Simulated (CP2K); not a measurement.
# KCl (SMILES [Cl][K]) at revPBE-D3(BJ)/TZV2P-MOLOPT-PBE-GTH (core potential)

What is the vertical ionisation energy of KCl at revPBE-D3(BJ)/TZV2P-MOLOPT-PBE-GTH (core potential)? 

The calculation is run with CP2K 2026.2.

1 further run of the same task is left out (it didn't finish).

**1. The structure to begin with**

The species is KCl (2 atoms), meant as a singlet with charge 0. As SMILES, `[Cl][K]`. The coordinates come from a PBE0-D4/def2-TZVP relaxation.

Bond lengths: Cl1–K2 2.684 Å.

**2. A single-point energy at revPBE-D3(BJ)/TZV2P-MOLOPT-PBE-GTH (core potential)**

job.inp reads:

```
&GLOBAL
 PROJECT job
 RUN_TYPE ENERGY
 PRINT_LEVEL MEDIUM
&END GLOBAL

&FORCE_EVAL
 METHOD QS
 &DFT
  BASIS_SET_FILE_NAME BASIS_MOLOPT_UZH
  POTENTIAL_FILE_NAME POTENTIAL_UZH
  # Quickstep
  &QS
   METHOD GPW
   EPS_DEFAULT 1.0E-10
  &END QS
  &MGRID
   CUTOFF 400
   REL_CUTOFF 50
   NGRIDS 4
  &END MGRID
  &POISSON
   PERIODIC NONE
   POISSON_SOLVER MULTIPOLE
  &END POISSON
  &SCF
   SCF_GUESS ATOMIC
   EPS_SCF 1.0E-06
   MAX_SCF 30
   &OT
    MINIMIZER CG
    PRECONDITIONER FULL_SINGLE_INVERSE
   &END OT
   &OUTER_SCF
    EPS_SCF 1.0E-06
    MAX_SCF 10
   &END OUTER_SCF
  &END SCF
  # functional
  &XC
   &XC_FUNCTIONAL
    &PBE
     PARAMETRIZATION REVPBE
    &END PBE
   &END XC_FUNCTIONAL
   &VDW_POTENTIAL
    POTENTIAL_TYPE PAIR_POTENTIAL
    &PAIR_POTENTIAL
     TYPE DFTD3(BJ)
     PARAMETER_FILE_NAME dftd3.dat
     REFERENCE_FUNCTIONAL revPBE
     R_CUTOFF 15
    &END PAIR_POTENTIAL
   &END VDW_POTENTIAL
  &END XC
  # extra output
  &PRINT
   &MOMENTS
    PERIODIC F
    REFERENCE COM
    MAX_MOMENT 1
   &END MOMENTS
   &MO_CUBES
    NLUMO 3
    NHOMO -1
    WRITE_CUBE F
   &END MO_CUBES
   &HIRSHFELD OFF
   &END HIRSHFELD
  &END PRINT
 &END DFT
 &SUBSYS
  # box in angstrom
  &CELL
   ABC 11.7 10.2 10.6
   PERIODIC NONE
  &END CELL
  &COORD
   SCALED T
   Cl   0.59765385   0.46023922   0.55431604
   K    0.40234615   0.53976078   0.44568396
  &END COORD
  &KIND Cl
   BASIS_SET TZV2P-MOLOPT-PBE-GTH-q7
   POTENTIAL GTH-PBE-q7
  &END KIND
  &KIND K
   BASIS_SET TZV2P-MOLOPT-PBE-GTH-q9
   POTENTIAL GTH-PBE-q9
  &END KIND
 &END SUBSYS
&END FORCE_EVAL
```

On the command line:

```sh
$ OMP_NUM_THREADS=1 cp2k.psmp -i job.inp -o job.out
```

The log of the run:

```text
CP2K| version string:                                       CP2K version 2026.2
[...]
 GLOBAL| Method name                                                        CP2K
[...]
 GLOBAL| Run type                                                         ENERGY
[...]
 DFT| Spin restricted Kohn-Sham (RKS) calculation                            RKS
 DFT| Multiplicity                                                             1
[...]
 DFT| Charge                                                                   0
[...]
 FUNCTIONAL| PBE:
[...]
 QS| Method:                                                                 GPW
[...]
 QS| Density cutoff [a.u.]:                                                200.0
[...]
 QS| Relative density cutoff [a.u.]:                                        25.0
[...]
                             - Atoms:                                          2
[...]
                             - Spherical basis functions:                     52
[...]
 Number of electrons:                                                         16
[...]
     1 OT CG       0.80E-01    2.4     0.27495204       -42.2468827562 -4.22E+01
[...]
    25 OT CG       0.26E+00    2.5     0.00000061       -43.3542972599 -6.16E-11
  *** SCF run converged in    25 steps ***
[...]
  Overlap energy of the core charge distribution:               0.00000000000000
  Self energy of the core charge distribution:                -94.10493637360662
  Core Hamiltonian energy:                                     21.84958516513618
  Hartree energy:                                              36.25331295376125
  Exchange-correlation energy:                                 -7.35053119062675
  Dispersion energy:                                           -0.00172781455299
  Total energy:                                               -43.35429725988894
[...]
                     Mulliken Population Analysis
 #  Atom  Element  Kind  Atomic population                           Net charge
       1     Cl       1          7.701072                             -0.701072
       2     K        2          8.298928                              0.701072
 # Total charge                             16.000000                  0.000000
[...]
  Dipole moment [Debye]
    X= -0.8283001E+01 Y=  0.2959309E+01 Z= -0.4192019E+01  Total=      9.7436466
[...]
 HOMO - LUMO gap [eV] :    2.938281
 ENERGY| Total FORCE_EVAL ( QS ) energy [hartree]            -43.354297259888938
[...]
```

Run time: 1.7 min. Hardware: 1 thread of Arm Neoverse N1, shared host; peak memory 0.93 GiB.

**3. The doublet cation, same level**

molecule.xyz reads:

```xyz
2

Cl     1.142550    -0.405560     0.575750
K     -1.142550     0.405560    -0.575750
```

molecule.inp reads:

```
&GLOBAL
  PROJECT_NAME molecule
  RUN_TYPE ENERGY
  PRINT_LEVEL MEDIUM
&END

&FORCE_EVAL
  METHOD QS
  &DFT
    BASIS_SET_FILE_NAME BASIS_MOLOPT_UZH
    POTENTIAL_FILE_NAME POTENTIAL_UZH
    CHARGE 1
    MULTIPLICITY 2
    UKS T
    &QS
      METHOD GPW
      EPS_DEFAULT 1.0E-10
    &END
    # plane-wave cutoff in Ry
    &MGRID
      CUTOFF 400
      REL_CUTOFF 50
      NGRIDS 4
    &END
    &POISSON
      PERIODIC NONE
      POISSON_SOLVER MULTIPOLE
    &END
    # self-consistent field
    &SCF
      SCF_GUESS ATOMIC
      EPS_SCF 1.0E-06
      MAX_SCF 30
      &OT
        MINIMIZER CG
        PRECONDITIONER FULL_ALL
      &END
      &OUTER_SCF
        EPS_SCF 1.0E-06
        MAX_SCF 8
      &END
    &END
    &XC
      &XC_FUNCTIONAL
        &PBE
          PARAMETRIZATION REVPBE
        &END
      &END
      &VDW_POTENTIAL
        POTENTIAL_TYPE PAIR_POTENTIAL
        &PAIR_POTENTIAL
          TYPE DFTD3(BJ)
          PARAMETER_FILE_NAME dftd3.dat
          REFERENCE_FUNCTIONAL revPBE
          R_CUTOFF 15
        &END
      &END
    &END
    # extra output
    &PRINT
      &MOMENTS
        PERIODIC F
        REFERENCE COM
        MAX_MOMENT 1
      &END
      &MO_CUBES
        NLUMO 3
        NHOMO -1
        WRITE_CUBE F
      &END
      &HIRSHFELD OFF
      &END
    &END
  &END
  # structure
  &SUBSYS
    # vacuum box
    &CELL
      ABC 11.7 10.2 10.6
      PERIODIC NONE
    &END
    &TOPOLOGY
      COORD_FILE_NAME molecule.xyz
      COORD_FILE_FORMAT XYZ
      &CENTER_COORDINATES
      &END
    &END
    &KIND Cl
      BASIS_SET TZV2P-MOLOPT-PBE-GTH-q7
      POTENTIAL GTH-PBE-q7
    &END
    &KIND K
      BASIS_SET TZV2P-MOLOPT-PBE-GTH-q9
      POTENTIAL GTH-PBE-q9
    &END
  &END
&END
```

On the command line:

```sh
$ OMP_NUM_THREADS=1 cp2k.psmp molecule.inp > molecule.out
```

The log of the run:

```text
CP2K| version string:                                       CP2K version 2026.2
[...]
 GLOBAL| Method name                                                        CP2K
[...]
 GLOBAL| Run type                                                         ENERGY
[...]
 DFT| Spin unrestricted (spin-polarized) Kohn-Sham calculation               UKS
 DFT| Multiplicity                                                             2
[...]
 DFT| Charge                                                                   1
[...]
 FUNCTIONAL| PBE:
[...]
 QS| Method:                                                                 GPW
[...]
 QS| Density cutoff [a.u.]:                                                200.0
[...]
 QS| Relative density cutoff [a.u.]:                                        25.0
[...]
                             - Atoms:                                          2
[...]
                             - Spherical basis functions:                     52
[...]
 Number of electrons:                                                          8
[...]
     1 OT CG       0.15E+00    4.1     0.16924499       -41.3543195071 -4.14E+01
[...]
    28 OT CG       0.23E+00    4.6     0.00000090       -43.0346422604 -2.57E-10
  *** SCF run converged in    28 steps ***
[...]
  Overlap energy of the core charge distribution:               0.00000000000000
  Self energy of the core charge distribution:                -94.10493637360662
  Core Hamiltonian energy:                                     21.69898391518583
  Hartree energy:                                              36.46062632690594
  Exchange-correlation energy:                                 -7.08758831435115
  Dispersion energy:                                           -0.00172781455993
  Total energy:                                               -43.03464226042593
[...]
                     Mulliken Population Analysis
 #  Atom  Element  Kind  Atomic population (alpha,beta) Net charge  Spin moment
       1     Cl       1         3.964858     2.965971     0.069171     0.998887
       2     K        2         4.035142     4.034029     0.930829     0.001113
 # Total charge and spin        8.000000     7.000000     1.000000     1.000000
[...]
  Dipole moment [Debye]
    X= -0.4150119E+01 Y=  0.1479380E+01 Z= -0.2096066E+01  Total=      4.8790923
[...]
 WARNING : did not converge in ot_eigensolver
 number of iterations          299  exceeded maximum
 current gradient / target gradient   1.1296542935065584E-004  /    1.0000000000000001E-005
[...]
 WARNING : did not converge in ot_eigensolver
 number of iterations          299  exceeded maximum
 current gradient / target gradient   3.3200462375113202E-004  /    1.0000000000000001E-005
[...]
 HOMO - LUMO gap [eV] :    0.599921
 ENERGY| Total FORCE_EVAL ( QS ) energy [hartree]            -43.034642260425926
[...]
```

Wall time 3.4 min (1 thread of Arm Neoverse N1, shared host); peak memory 1.2 GiB.

**4. Results**

At revPBE-D3(BJ)/TZV2P-MOLOPT-PBE-GTH (core potential):

| quantity | value |
| --- | --- |
| singlet KCl: total energy | -43.35430 Eh |
| singlet KCl: dipole moment | 9.74 D |
| singlet KCl: HOMO energy | -4.70 eV |
| singlet KCl: LUMO energy | -1.76 eV |
| singlet KCl: HOMO–LUMO gap | 2.94 eV |
| singlet KCl: dispersion energy | -4.54 kJ/mol |
| doublet cation: total energy | -43.03464 Eh |
| doublet cation: HOMO energy (highest over α and β) | -13.32 eV |
| doublet cation: LUMO energy (lowest over α and β) | -12.72 eV |
| doublet cation: dispersion energy | -4.54 kJ/mol |
| doublet cation: ⟨S²⟩ | 0.754 |
| vertical ionisation energy (to the doublet cation) | 8.698 eV |

What this shows: Removing an electron at fixed nuclei costs 8.70 eV (839 kJ/mol). −ε(HOMO) before ionisation, 4.70 eV, is 4.00 eV below this ionisation energy.
